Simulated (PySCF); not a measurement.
# C5H9BO3: a tour of settings

Aim: see how C5H9BO3 (`COC[B@@H-]1OC=CC=[O+]1`) answers to the choice of functional, basis, grid and SCF options.

The runs use PySCF 2.14.0, with density-fitted response routines of our own; the level of theory stands in each step. All values are computed, except where a source is named. Atoms are numbered from 0 throughout.

1 further run of the same task is left out (it didn't finish).

## (1) The molecule as given

18 atoms, charge 0, multiplicity 1; geometry from: GFN2-xTB.

Bonds of the start (Å): C0–O1 1.40, O1–C2 1.43, C2–B3 1.64, B3–O4 1.54, O4–C5 1.26, C5–C6 1.39, C6–C7 1.39, C7–O8 1.26, O8–B3 1.54, C0–H9 1.10, C0–H10 1.09, C0–H11 1.10, C2–H12 1.10, C2–H13 1.10, B3–H14 1.18, C5–H15 1.09, C6–H16 1.07, C7–H17 1.09.

## (2) Indirect couplings: BLYP/6-31++G** in water

The job: settings as JSON, then the geometry in Å.

```
{"job": {"kind": "j", "xc": "BLYP", "basis": "6-31++G**", "solvent": "water", "scf": {"aux": "def2-universal-jkfit"}, "grid": 4}, "charge": 0, "multiplicity": 1}
C      2.339880     0.606310     0.841167
O      1.055438     0.259461     0.404711
C      1.040938    -0.273525    -0.919004
B     -0.503875    -0.610734    -1.346444
O     -1.279815     0.712394    -1.246023
C     -1.843802     1.017727    -0.159319
C     -2.023424     0.153936     0.913476
C     -1.632415    -1.164722     0.722200
O     -1.050388    -1.603204    -0.308288
H      3.009140    -0.264448     0.845539
H      2.239215     0.990191     1.855786
H      2.782750     1.380649     0.200260
H      1.489368     0.459230    -1.606710
H      1.674811    -1.172144    -0.951719
H     -0.649392    -1.063472    -2.427756
H     -2.261298     2.025612    -0.117670
H     -2.514825     0.469443     1.813891
H     -1.881066    -1.916387     1.474246
```

Method: BLYP/6-31++G** indirect spin-spin coupling, non-relativistic, IEF-PCM water.

Started as:

```
$ OMP_NUM_THREADS=1 python probes_run.py task.json out
```

One launch serves the whole session: the jobs run in the order shown.

What it wrote:

```text
final grid: 397296 points
cycle   1  E = -446.1352930122  dE =  1.279e+00  |g| = 1.034e+00  |ddm| = 4.827e+00
cycle   2  E = -445.1567138574  dE =  9.786e-01  |g| = 2.404e+00  |ddm| = 5.303e+00
cycle   3  E = -446.3338958517  dE = -1.177e+00  |g| = 3.126e-01  |ddm| = 4.012e+00
cycle   4  E = -446.3540344271  dE = -2.014e-02  |g| = 1.402e-01  |ddm| = 6.236e-01
cycle   5  E = -446.3584336108  dE = -4.399e-03  |g| = 4.875e-02  |ddm| = 2.152e-01
cycle   6  E = -446.3588322389  dE = -3.986e-04  |g| = 2.043e-02  |ddm| = 6.752e-02
cycle   7  E = -446.3589087717  dE = -7.653e-05  |g| = 3.804e-03  |ddm| = 2.215e-02
cycle   8  E = -446.3589121142  dE = -3.342e-06  |g| = 9.180e-04  |ddm| = 7.297e-03
cycle   9  E = -446.3589122217  dE = -1.076e-07  |g| = 6.211e-04  |ddm| = 1.939e-03
cycle  10  E = -446.3589123052  dE = -8.350e-08  |g| = 1.456e-04  |ddm| = 9.333e-04
cycle  11  E = -446.3589123080  dE = -2.779e-09  |g| = 9.333e-05  |ddm| = 2.913e-04
cycle  12  E = -446.3589123102  dE = -2.229e-09  |g| = 1.125e-05  |ddm| = 1.408e-04
cycle  13  E = -446.3589123103  dE = -2.103e-11  |g| = 5.424e-06  |ddm| = 2.682e-05
converged SCF energy = -446.3589123103

Indirect spin-spin couplings (Hz)
  i      j    bonds     total        FC       PSO       DSO        SD
  0 C    3 B    3      6.999     6.961     0.085    -0.085     0.038
  0 C    9 H    1    153.979   152.974     0.211     0.795         -
  0 C   10 H    1    157.938   156.942     0.232     0.764         -
  0 C   11 H    1    153.954   152.949     0.210     0.796         -
  0 C   12 H    3      2.602     2.627    -0.045     0.020         -
  0 C   13 H    3      2.280     2.312    -0.037     0.004         -
  0 C   14 H    4      0.498     0.572     0.220    -0.293         -
  1 O    3 B    2     -2.404    -2.465     0.075    -0.053     0.040
  1 O    9 H    2     -2.675    -2.186    -0.603     0.114         -
  1 O   10 H    2    -11.036   -10.525    -0.567     0.056         -
  1 O   11 H    2     -2.702    -2.217    -0.597     0.113         -
  1 O   12 H    2     -2.040    -1.459    -0.625     0.043         -
  1 O   13 H    2     -2.093    -1.524    -0.612     0.044         -
  1 O   14 H    3     -5.445    -5.527    -0.067     0.149         -
  1 O   16 H    6      0.225     0.204     0.003     0.019         -
  2 C    3 B    1     84.978    84.837    -0.771     0.354     0.558
  2 C    9 H    3      1.785     1.824    -0.058     0.019         -
  2 C   10 H    3      8.916     9.199     0.282    -0.565         -
  2 C   11 H    3      1.670     1.710    -0.054     0.013         -
  2 C   12 H    1    148.277   147.051     0.162     1.065         -
  2 C   13 H    1    148.352   147.130     0.161     1.061         -
  2 C   14 H    2      8.304     8.307    -0.119     0.116         -
  2 C   15 H    4     -0.297    -0.207     0.171    -0.261         -
  2 C   16 H    5     -0.507    -0.431     0.214    -0.290         -
  2 C   17 H    4     -0.291    -0.201     0.172    -0.263         -
  3 B    4 O    1      4.109     4.189     0.575    -0.198    -0.456
  3 B    5 C    2     -1.845    -1.616    -0.187    -0.022    -0.020
  3 B    6 C    3      5.118     5.274    -0.142     0.017    -0.032
  3 B    7 C    2     -1.834    -1.609    -0.183    -0.022    -0.020
  3 B    8 O    1      4.057     4.144     0.572    -0.198    -0.460
  3 B    9 H    4     -0.169    -0.132     0.174    -0.231     0.021
  3 B   10 H    4      0.579     0.680     0.245    -0.347     0.001
  3 B   11 H    4     -0.159    -0.120     0.168    -0.224     0.017
  3 B   12 H    2     -0.379    -0.493    -0.125     0.146     0.093
  3 B   13 H    2     -0.167    -0.276    -0.119     0.135     0.093
  3 B   14 H    1    146.577   146.047    -1.168     1.423     0.275
  3 B   15 H    3      4.206     4.453     0.381    -0.659     0.030
  3 B   16 H    4     -0.229    -0.019     0.314    -0.524     0.001
  3 B   17 H    3      4.230     4.477     0.382    -0.658     0.029
  4 O   12 H    3     -1.220    -1.106    -0.002    -0.112         -
  4 O   13 H    3     -4.609    -4.748    -0.024     0.163         -
  4 O   14 H    2     -8.879    -8.891     0.105    -0.093         -
  4 O   15 H    2    -13.197   -14.772     1.387     0.189         -
  4 O   16 H    3     -0.851    -1.663     0.510     0.302         -
  4 O   17 H    4      0.290     0.327    -0.287     0.250         -
  5 C   12 H    4      0.524     0.580     0.124    -0.180         -
  5 C   13 H    4      0.788     0.931     0.210    -0.353         -
  5 C   14 H    3      2.294     2.571     0.144    -0.422         -
  5 C   15 H    1    192.463   192.022    -0.656     1.097         -
  5 C   16 H    2      4.949     6.092    -0.909    -0.234         -
  5 C   17 H    3      3.724     3.772     0.412    -0.460         -
  6 C   12 H    5     -0.224    -0.134     0.170    -0.259         -
  6 C   13 H    5     -0.218    -0.128     0.171    -0.261         -
  6 C   15 H    2      9.323    10.209    -0.629    -0.257         -
  6 C   16 H    1    187.667   186.292     0.399     0.977         -
  6 C   17 H    2      9.319    10.208    -0.631    -0.257         -
  7 C   12 H    4      0.780     0.924     0.207    -0.351         -
  7 C   13 H    4      0.505     0.565     0.126    -0.186         -
  7 C   14 H    3      2.295     2.571     0.145    -0.421         -
  7 C   15 H    3      3.721     3.769     0.412    -0.460         -
  7 C   16 H    2      4.917     6.063    -0.912    -0.235         -
  7 C   17 H    1    192.538   192.098    -0.655     1.095         -
  8 O   12 H    3     -4.534    -4.676    -0.021     0.162         -
  8 O   13 H    3     -1.103    -0.997    -0.003    -0.103         -
  8 O   14 H    2     -8.948    -8.959     0.103    -0.092         -
  8 O   15 H    4      0.287     0.323    -0.287     0.250         -
  8 O   16 H    3     -0.857    -1.669     0.511     0.302         -
  8 O   17 H    2    -13.261   -14.829     1.379     0.190         -
  9 H   10 H    2    -11.464   -10.815     1.853    -2.502         -
  9 H   11 H    2     -9.443    -8.896     1.766    -2.313         -
  9 H   12 H    4      0.734     0.891     0.360    -0.517         -
  9 H   13 H    4      0.681     0.201    -1.158     1.638         -
  9 H   14 H    5     -0.292    -0.063     0.565    -0.794         -
  9 H   15 H    7     -0.303     0.009     0.719    -1.032         -
  9 H   16 H    8     -0.231     0.006     0.546    -0.784         -
 10 H   11 H    2    -11.434   -10.784     1.851    -2.501         -
 10 H   12 H    4     -0.871    -0.281     1.172    -1.763         -
 10 H   13 H    4     -0.884    -0.298     1.163    -1.749         -
 11 H   12 H    4      0.689     0.197    -1.181     1.673         -
 11 H   13 H    4      0.704     0.893     0.428    -0.616         -
 11 H   14 H    5     -0.290    -0.061     0.562    -0.791         -
 11 H   16 H    8     -0.224     0.006     0.527    -0.757         -
 11 H   17 H    7     -0.303     0.010     0.719    -1.032         -
 12 H   13 H    2    -13.376   -13.137     1.331    -1.569         -
 12 H   14 H    3      0.929     0.872     0.048     0.010         -
 12 H   15 H    5     -0.356    -0.117     0.521    -0.760         -
 12 H   16 H    6     -0.385     0.025     0.873    -1.283         -
 12 H   17 H    5     -0.441     0.059     1.061    -1.560         -
 13 H   14 H    3      0.932     0.877     0.053     0.002         -
 13 H   15 H    5     -0.449     0.051     1.062    -1.561         -
 13 H   16 H    6     -0.388     0.022     0.876    -1.286         -
 13 H   17 H    5     -0.372    -0.125     0.537    -0.783         -
 14 H   15 H    4     -0.571    -0.027     1.150    -1.693         -
 14 H   16 H    5     -0.524     0.058     1.075    -1.657         -
 14 H   17 H    4     -0.573    -0.030     1.147    -1.690         -
 15 H   16 H    3      3.783     3.922     0.177    -0.315         -
 15 H   17 H    4      2.199     2.781     1.275    -1.857         -
 16 H   17 H    3      3.789     3.927     0.175    -0.313         -
```

It took 3.4 min on 1 thread, shared host.

This basis has no tight s functions, so the Fermi-contact terms are rough.

Couplings of 1 Hz or more, nine at most for each number of bonds, with means over like pairs (isotopes 11B, 13C, 1H, 17O):

```
   pair  bonds  J (Hz)  Fermi contact (Hz)  dihedral (°)
 C7–H17      1   192.5               192.1             –
 C5–H15      1   192.5               192.0             –
 C6–H16      1   187.7               186.3             –
  C0–H9      1   155.3               154.3             –
 C2–H13      1   148.4               147.1             –
 C2–H12      1   148.3               147.1             –
 B3–H14      1   146.6               146.0             –
  C2–B3      1    85.0                84.8             –
  B3–O4      1     4.1                 4.2             –
H12–H13      2   -13.4               -13.1             –
 O8–H17      2   -13.3               -14.8             –
 O4–H15      2   -13.2               -14.8             –
 H9–H10      2   -10.8               -10.2             –
 C6–H15      2     9.3                10.2             –
 C6–H17      2     9.3                10.2             –
 O8–H14      2    -8.9                -9.0             –
 O4–H14      2    -8.9                -8.9             –
 C2–H14      2     8.3                 8.3             –
  C0–B3      3     7.0                 7.0          -179
 O1–H14      3    -5.4                -5.5          -180
  B3–C6      3     5.1                 5.3             –
 O4–H13      3    -4.6                -4.7           179
 O8–H12      3    -4.5                -4.7          -178
 B3–H17      3     4.2                 4.5          -173
 B3–H15      3     4.2                 4.5           172
  C2–H9      3     4.1                 4.2             –
H16–H17      3     3.8                 3.9             4
H15–H17      4     2.2                 2.8             –
```

The spin-dipole term was solved for some atoms only; pairs without it lack that part.

The response was solved for the nuclei of B, H alone, so couplings that need other nuclei can be missing.

Quadrupole couplings from the field gradients of the same density:

| atom | isotope | eQq/h (MHz) | η |
| --- | --- | --- | --- |
| O1 | 17O | 10.3 | 0.98 |
| O8 | 17O | -6.260 | 0.64 |
| O4 | 17O | -6.241 | 0.64 |
| B3 | 11B | -2.329 | 0.79 |

[end of part 1 of 2]
